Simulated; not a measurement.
**CH₂B₂ClFO: an energy map over bond length C5–H8 and angle H8–C5–B4**

A grid of calculations on CH2B2ClFO, SMILES FB(Cl)B1CO1, to see where the energy is lowest and how it rises around there.

Computed with an electronic-structure code. Level: RHF/def2-SVP.

**1. Where the work starts**

SMILES `FB(Cl)B1CO1`, 8 atoms, charge 0, spin multiplicity 1.

Atoms are counted from 1 here; the program's logs count them from 0.

Bond lengths: F1–B2 1.330 Å, B2–Cl3 1.769 Å, B2–B4 1.683 Å, B4–C5 1.537 Å, B4–O6 1.348 Å, C5–O6 1.497 Å, C5–H7 1.105 Å, C5–H8 1.105 Å. Angles: F1–B2–Cl3 117.5°, F1–B2–B4 124.3°, Cl3–B2–B4 118.1°, B2–B4–C5 156.8°, B2–B4–O6 140.9°, C5–B4–O6 62.1°, B4–C5–O6 52.7°, B4–C5–H7 121.9°, B4–C5–H8 121.8°, O6–C5–H7 113.1°, O6–C5–H8 113.2°, H7–C5–H8 115.2°, B4–O6–C5 65.2°.

Coordinates:

```
atom     x (Å)     y (Å)     z (Å)
  F1  -1.22680   2.34003   0.33022
  B2  -0.49452   1.33934   0.81020
 Cl3   0.27423   1.57253   2.38592
  B4  -0.20138  -0.10107  -0.00956
  C5   0.56667  -1.08402  -0.90817
  O6  -0.67798  -1.35668  -0.12243
  H7   1.44328  -1.64739  -0.54097
  H8   0.40870  -1.11984  -2.00102
```

This geometry comes from a loose relaxation at PBE in a small basis, which is not shown.

**2. Geometry optimisation**

Input file input.yaml:

```yaml
crystal:
  periodic: [false, false, false]
  atoms:
    - { symbol: F, position_ang: [-1.226804, 2.34003, 0.330223] }
    - { symbol: B, position_ang: [-0.494516, 1.339341, 0.810204] }
    - { symbol: Cl, position_ang: [0.274232, 1.572532, 2.385922] }
    - { symbol: B, position_ang: [-0.201377, -0.101074, -0.00956] }
    - { symbol: C, position_ang: [0.566668, -1.084022, -0.908166] }
    - { symbol: O, position_ang: [-0.677983, -1.356679, -0.122429] }
    - { symbol: H, position_ang: [1.443278, -1.647386, -0.540974] }
    - { symbol: H, position_ang: [0.408701, -1.119842, -2.00102] }
basis:
  gaussian: { orbitals: def2-SVP }
hamiltonian:
  xc: hf
output:
  forces: true
relax:
  f_tol: 0.003
  max_steps: 120
```

Started as:

```console
dft run input.yaml --threads 1 --pin off --max-ram 2560MiB --backend cpu --events-out ev --progress --plain --runs-dir out
```

What it wrote, cut to the lines that bear on the results:

```text
Warning: RAYON_NUM_THREADS=1 ignored (pool sized by the plan → 1); use --threads N
[...]
Functional definition: HF
[...]
1056 factors; integrals over basis functions are off by at most 4.0e-4 eV
[...]
mean field -19644.82225128 eV, -721.9339019957 hartree, gradient 3.8e-5 eV, S^2 0.000000; 0 other end points of the search recorded, 0 dependent functions left out
[...]
reference -19644.82225128 eV, -721.9339019957 hartree; 26, 26 occupied and 72, 72 virtual orbitals, 1056 factors
relax step   1: F+E_penalty+E_count = -19644.82225128 eV  Δ(F+E_penalty+E_count) = +0.000e0 eV  max|allowed force component| = 2.049e0 eV/Å  Δτ_max = 0.0000 Å  (39 SCF iters, accepted)
[...]
relax step   4: F+E_penalty+E_count = -19644.90967793 eV  Δ(F+E_penalty+E_count) = -1.626e-2 eV  max|allowed force component| = 3.983e-1 eV/Å  Δτ_max = 0.0453 Å  (40 SCF iters, accepted)
[...]
relax step   7: F+E_penalty+E_count = -19644.91317457 eV  Δ(F+E_penalty+E_count) = -5.816e-4 eV  max|allowed force component| = 2.340e-2 eV/Å  Δτ_max = 0.0271 Å  (40 SCF iters, accepted)
[...]
relax step  10: F+E_penalty+E_count = -19644.91328743 eV  Δ(F+E_penalty+E_count) = -2.205e-5 eV  max|allowed force component| = 6.916e-3 eV/Å  Δτ_max = 0.0076 Å  (41 SCF iters, accepted)
[...]
relax step  11: F+E_penalty+E_count = -19644.91329323 eV  Δ(F+E_penalty+E_count) = -5.799e-6 eV  max|allowed force component| = 3.955e-3 eV/Å  Δτ_max = 0.0025 Å  (40 SCF iters, accepted)
[...]
relax step  12: F+E_penalty+E_count = -19644.91329464 eV  Δ(F+E_penalty+E_count) = -1.409e-6 eV  max|allowed force component| = 1.469e-3 eV/Å  Δτ_max = 0.0009 Å  (40 SCF iters, accepted)
1056 factors; integrals over basis functions are off by at most 3.5e-4 eV
[...]
mean field -19644.91329464 eV, -721.9372477776 hartree, gradient 9.1e-6 eV, S^2 0.000000; 1 other end points of the search recorded, 0 dependent functions left out
[...]
reference -19644.91329464 eV, -721.9372477776 hartree; 26, 26 occupied and 72, 72 virtual orbitals, 1056 factors
Total energy: -19644.91329464 eV, -721.9372477776 hartree
Atom 0 at    -1.210472     2.298556     0.318961 Å, force     0.000818    -0.000968     0.000622 eV/Å
Atom 1 at    -0.477107     1.344726     0.828671 Å, force    -0.000767     0.000378    -0.001469 eV/Å
Atom 2 at     0.222857     1.620156     2.423442 Å, force     0.000105     0.000165     0.000564 eV/Å
Atom 3 at    -0.160191    -0.107917    -0.010435 Å, force    -0.000326    -0.000079    -0.000643 eV/Å
Atom 4 at     0.558587    -1.091829    -0.917472 Å, force    -0.000243     0.000278     0.000264 eV/Å
Atom 5 at    -0.640344    -1.327156    -0.128969 Å, force     0.000195     0.000130     0.000552 eV/Å
Atom 6 at     1.414435    -1.667812    -0.582486 Å, force     0.000261    -0.000462     0.000001 eV/Å
Atom 7 at     0.384433    -1.125823    -1.987513 Å, force    -0.000042     0.000558     0.000108 eV/Å
Dipole moment:     0.262253    -0.001195    -0.210472 e Å
```

Run time: 34 s. Hardware: 1 thread of Arm Neoverse V2, shared host; peak memory 0.19 GiB.

Along the way: (the energy doesn't fall at every step)

```
step  energy from step 1 (eV)  largest force component (eV/Å)
   1                   0.0000                          2.0490
   2                  -0.0712                          0.7229
   3                  -0.0500                          0.6366
   4                  -0.0874                          0.3983
   5                  -0.0893                          0.1042
   6                  -0.0903                          0.0450
   7                  -0.0909                          0.0234
   8                  -0.0910                          0.0045
   9                  -0.0910                          0.0245
  10                  -0.0910                          0.0069
  11                  -0.0910                          0.0040
  12                  -0.0910                          0.0015
```

Close pairs (by a distance rule), those that changed most:

| bond | before (Å) | after (Å) | change (Å) |
| --- | --- | --- | --- |
| C5–O6 | 1.497 | 1.454 | -0.043 |
| B4–O6 | 1.348 | 1.316 | -0.032 |
| B2–B4 | 1.683 | 1.707 | +0.024 |
| F1–B2 | 1.330 | 1.307 | -0.023 |
| C5–H7 | 1.105 | 1.085 | -0.020 |
| C5–H8 | 1.105 | 1.085 | -0.020 |
| B4–C5 | 1.537 | 1.519 | -0.018 |
| B2–Cl3 | 1.769 | 1.763 | -0.005 |

**3. The grid**

First coordinate, bond length C5–H8: 13 values from 0.889 to 1.627 Å. Second coordinate, angle H8–C5–B4: 13 values from 77.2 to 167.2 °.

Nothing else is relaxed (all other coordinates rigid). Energies count from the relaxed molecule at the same level. Points are written as (first, second).

Below, 3 of the grid's runs; all are launched alike.

**4. The run at (1.320 Å, 99.7°)**

Input file input.yaml:

```yaml
crystal:
  periodic: [false, false, false]
  atoms:
    - { symbol: F, position_ang: [-1.210472, 2.298556, 0.318961] }
    - { symbol: B, position_ang: [-0.477107, 1.344726, 0.828671] }
    - { symbol: Cl, position_ang: [0.222857, 1.620156, 2.423442] }
    - { symbol: B, position_ang: [-0.160191, -0.107917, -0.010435] }
    - { symbol: C, position_ang: [0.558587, -1.091829, -0.917472] }
    - { symbol: O, position_ang: [-0.640344, -1.327156, -0.128969] }
    - { symbol: H, position_ang: [1.414435, -1.667812, -0.582486] }
    - { symbol: H, position_ang: [0.028606, -0.752647, -2.077849] }
basis:
  gaussian: { orbitals: def2-SVP }
hamiltonian:
  xc: hf
output:
  forces: true
```

Started as:

```console
dft run input.yaml --threads 1 --pin off --max-ram 2560MiB --backend cpu --events-out ev --progress --plain --runs-dir out
```

What it wrote, cut to the lines that bear on the results:

```text
Warning: RAYON_NUM_THREADS=1 ignored (pool sized by the plan → 1); use --threads N
[...]
[... 1 set-up line as earlier in the session ...]
[...]
950 factors; integrals over basis functions are off by at most 1.0e-3 eV
[...]
mean field -19643.73444183 eV, -721.8939257360 hartree, gradient 5.5e-5 eV, S^2 0.000000; 0 other end points of the search recorded, 0 dependent functions left out
[...]
reference -19643.73444183 eV, -721.8939257360 hartree; 26, 26 occupied and 72, 72 virtual orbitals, 950 factors
Total energy: -19643.73444183 eV, -721.8939257360 hartree
Atom 0 at    -1.210472     2.298556     0.318961 Å, force    -0.010397     0.020918    -0.003055 eV/Å
Atom 1 at    -0.477107     1.344726     0.828671 Å, force     0.010342    -0.028114    -0.045254 eV/Å
Atom 2 at     0.222857     1.620156     2.423442 Å, force    -0.001036    -0.006851    -0.000930 eV/Å
Atom 3 at    -0.160191    -0.107917    -0.010435 Å, force     0.244537    -0.133867     0.676934 eV/Å
Atom 4 at     0.558587    -1.091829    -0.917472 Å, force    -3.455224     2.604110    -3.129806 eV/Å
Atom 5 at    -0.640344    -1.327156    -0.128969 Å, force    -0.093487    -0.168070     0.445392 eV/Å
Atom 6 at     1.414435    -1.667812    -0.582486 Å, force     0.058524    -0.135320    -1.111255 eV/Å
Atom 7 at     0.028606    -0.752647    -2.077849 Å, force     3.246742    -2.152807     3.167973 eV/Å
Dipole moment:     0.265130     0.032719    -0.172343 e Å
```

Run time: 1.4 s. Hardware: 1 thread of Arm Neoverse V2, shared host; peak memory 0.16 GiB.

On the map this point reads 114 kJ/mol.

**5. Point (1.258 Å, 114.7°)**

input.yaml: that of step 4 with these lines changed.

```diff
@@ -10,3 +10,3 @@
     - { symbol: H, position_ang: [1.414435, -1.667812, -0.582486] }
-    - { symbol: H, position_ang: [0.028606, -0.752647, -2.077849] }
+    - { symbol: H, position_ang: [0.249356, -1.007848, -2.133978] }
 basis:
```

Started as:

```console
dft run input.yaml --threads 1 --pin off --max-ram 2560MiB --backend cpu --events-out ev --progress --plain --runs-dir out
```

What it wrote, cut to the lines that bear on the results:

```text
Warning: RAYON_NUM_THREADS=1 ignored (pool sized by the plan → 1); use --threads N
[...]
[... 1 set-up line as earlier in the session ...]
[...]
949 factors; integrals over basis functions are off by at most 1.2e-3 eV
[...]
mean field -19644.43869390 eV, -721.9198065220 hartree, gradient 5.4e-5 eV, S^2 0.000000; 0 other end points of the search recorded, 0 dependent functions left out
[...]
reference -19644.43869390 eV, -721.9198065220 hartree; 26, 26 occupied and 72, 72 virtual orbitals, 949 factors
Total energy: -19644.43869390 eV, -721.9198065220 hartree
Atom 0 at    -1.210472     2.298556     0.318961 Å, force    -0.000172     0.001556     0.000819 eV/Å
Atom 1 at    -0.477107     1.344726     0.828671 Å, force    -0.000664    -0.002716    -0.015021 eV/Å
Atom 2 at     0.222857     1.620156     2.423442 Å, force     0.000054    -0.003012    -0.000582 eV/Å
Atom 3 at    -0.160191    -0.107917    -0.010435 Å, force     0.069717     0.001446     0.160569 eV/Å
Atom 4 at     0.558587    -1.091829    -0.917472 Å, force    -1.691750     0.821114    -3.490252 eV/Å
Atom 5 at    -0.640344    -1.327156    -0.128969 Å, force     0.078564    -0.053147     0.048748 eV/Å
Atom 6 at     1.414435    -1.667812    -0.582486 Å, force    -0.011649    -0.098671    -0.509818 eV/Å
Atom 7 at     0.249356    -1.007848    -2.133978 Å, force     1.555901    -0.666570     3.805537 eV/Å
Dipole moment:     0.260468     0.011426    -0.185903 e Å
```

It took 1.4 s on 1 thread of Arm Neoverse V2, shared host; peak memory 0.16 GiB.

Energy on the map's scale: 46 kJ/mol.

**6. The run at (1.074 Å, 122.2°)**

input.yaml: that of step 5 with these lines changed.

```diff
@@ -10,3 +10,3 @@
     - { symbol: H, position_ang: [1.414435, -1.667812, -0.582486] }
-    - { symbol: H, position_ang: [0.249356, -1.007848, -2.133978] }
+    - { symbol: H, position_ang: [0.385707, -1.124995, -1.976947] }
 basis:
```

Started as:

```console
dft run input.yaml --threads 1 --pin off --max-ram 2560MiB --backend cpu --events-out ev --progress --plain --runs-dir out
```

What it wrote, cut to the lines that bear on the results:

```text
Warning: RAYON_NUM_THREADS=1 ignored (pool sized by the plan → 1); use --threads N
[...]
[... 1 set-up line as earlier in the session ...]
[...]
947 factors; integrals over basis functions are off by at most 1.6e-3 eV
[...]
mean field -19644.91102955 eV, -721.9371645370 hartree, gradient 2.0e-5 eV, S^2 0.000000; 0 other end points of the search recorded, 0 dependent functions left out
[...]
reference -19644.91102955 eV, -721.9371645370 hartree; 26, 26 occupied and 72, 72 virtual orbitals, 947 factors
Total energy: -19644.91102955 eV, -721.9371645370 hartree
Atom 0 at    -1.210472     2.298556     0.318961 Å, force     0.000546    -0.000525     0.000379 eV/Å
Atom 1 at    -0.477107     1.344726     0.828671 Å, force    -0.000823    -0.000525    -0.001489 eV/Å
Atom 2 at     0.222857     1.620156     2.423442 Å, force     0.000282     0.000277     0.000833 eV/Å
Atom 3 at    -0.160191    -0.107917    -0.010435 Å, force    -0.000496    -0.003954     0.005670 eV/Å
Atom 4 at     0.558587    -1.091829    -0.917472 Å, force     0.073796     0.011012     0.389910 eV/Å
Atom 5 at    -0.640344    -1.327156    -0.128969 Å, force    -0.007231     0.004246     0.006200 eV/Å
Atom 6 at     1.414435    -1.667812    -0.582486 Å, force     0.000985     0.002460     0.006718 eV/Å
Atom 7 at     0.385707    -1.124995    -1.976947 Å, force    -0.067059    -0.012991    -0.408220 eV/Å
Dipole moment:     0.262430    -0.001383    -0.211633 e Å
```

Run time: 1.3 s. Hardware: 1 thread of Arm Neoverse V2, shared host; peak memory 0.16 GiB.

Energy on the map's scale: 0.22 kJ/mol.

**7. Energy over the grid**

169 points were computed. Energies in kJ/mol, from the relaxed molecule at the same level:

```csv
"angle H8–C5–B4 (°) ↓, bond length C5–H8 (Å) →",0.889,0.951,1.012,1.074,1.135,1.197,1.258,1.320,1.381,1.443,1.504,1.566,1.627
167.2,295,232,198,184,184,195,212,235,259,286,313,340,367
159.7,239,176,142,129,130,141,160,183,209,237,265,294,322
152.2,191,129,96,83,85,97,116,140,167,196,226,256,286
144.7,154,92,59,47,50,63,83,108,135,165,196,227,258
137.2,127,65,33,21,24,38,59,84,113,144,175,207,239
129.7,110,48,17,5,9,23,44,71,100,131,163,196,228
122.2,103,42,11,0,4,19,40,67,96,128,160,193,225
114.7,108,47,16,6,10,24,46,72,102,133,166,198,231
107.2,124,63,32,22,26,40,62,88,117,148,180,213,245
99.7,151,90,59,49,52,67,88,114,142,173,204,236,267
92.2,189,129,98,87,90,104,124,150,177,207,237,268,298
84.7,240,180,148,137,140,153,172,196,223,251,280,309,338
77.2,303,243,211,199,201,213,231,254,279,305,332,360,386
```

The largest force on an atom (eV/Å) at each point:

| angle H8–C5–B4 (°) ↓, bond length C5–H8 (Å) → | 0.889 | 0.951 | 1.012 | 1.074 | 1.135 | 1.197 | 1.258 | 1.320 | 1.381 | 1.443 | 1.504 | 1.566 | 1.627 |
| --- | --- | --- | --- | --- | --- | --- | --- | --- | --- | --- | --- | --- | --- |
| 167.2 | 14.7 | 9.4 | 6.2 | 4.6 | 4.3 | 4.7 | 5.4 | 5.9 | 6.1 | 6.2 | 6.1 | 5.9 | 5.7 |
| 159.7 | 14.4 | 9.0 | 5.6 | 3.9 | 3.7 | 4.5 | 5.2 | 5.6 | 5.8 | 5.8 | 5.8 | 5.6 | 5.3 |
| 152.2 | 14.0 | 8.5 | 5.0 | 3.2 | 3.2 | 4.2 | 4.8 | 5.2 | 5.4 | 5.4 | 5.4 | 5.3 | 5.2 |
| 144.7 | 13.8 | 8.1 | 4.4 | 2.4 | 2.7 | 3.7 | 4.4 | 4.8 | 5.2 | 5.3 | 5.4 | 5.4 | 5.3 |
| 137.2 | 13.5 | 7.8 | 3.9 | 1.7 | 2.2 | 3.3 | 4.1 | 4.8 | 5.1 | 5.4 | 5.4 | 5.4 | 5.4 |
| 129.7 | 13.4 | 7.6 | 3.5 | 0.9 | 1.7 | 3.1 | 4.1 | 4.7 | 5.1 | 5.4 | 5.5 | 5.5 | 5.4 |
| 122.2 | 13.3 | 7.5 | 3.4 | 0.4 | 1.6 | 3.1 | 4.1 | 4.8 | 5.2 | 5.4 | 5.5 | 5.5 | 5.5 |
| 114.7 | 13.3 | 7.5 | 3.4 | 0.9 | 1.9 | 3.2 | 4.2 | 4.8 | 5.2 | 5.4 | 5.5 | 5.5 | 5.5 |
| 107.2 | 13.3 | 7.6 | 3.8 | 1.7 | 2.4 | 3.6 | 4.4 | 4.9 | 5.3 | 5.5 | 5.5 | 5.5 | 5.4 |
| 99.7 | 13.5 | 7.9 | 4.3 | 2.5 | 3.1 | 4.1 | 4.9 | 5.3 | 5.6 | 5.7 | 5.7 | 5.6 | 5.4 |
| 92.2 | 13.8 | 8.4 | 5.0 | 3.4 | 3.6 | 4.6 | 5.4 | 5.8 | 6.1 | 6.2 | 6.2 | 6.1 | 5.9 |
| 84.7 | 14.2 | 8.9 | 5.8 | 4.4 | 4.3 | 5.1 | 5.8 | 6.3 | 6.5 | 6.6 | 6.6 | 6.5 | 6.4 |
| 77.2 | 14.7 | 9.7 | 6.7 | 5.4 | 5.1 | 5.4 | 6.1 | 6.6 | 6.8 | 7.0 | 7.0 | 6.9 | 6.8 |

**8. What came out**

| quantity | value |
| --- | --- |
| lowest point | (1.074 Å, 122.2°), 0.22 kJ/mol |
| highest computed point | (1.627 Å, 77.2°), 386 kJ/mol above the lowest |
| largest force on an atom (eV/Å) | 0.4 at (1.074 Å, 122.2°) to 14.7 at (0.889 Å, 167.2°); 0.4 at the lowest point |
| time for the whole task | 5.5 min on 1 thread, shared host |

The lowest computed point is at (1.074 Å, 122.2°), 0.22 kJ/mol from the relaxed molecule at the same level. The grid is coarse, so the lowest point of the scanned range may lie between grid points; coordinates that were held can hide deeper minima. The highest computed point, (1.627 Å, 77.2°), lies 386 kJ/mol above the lowest. Round the minimum the two coordinates are nearly uncoupled.
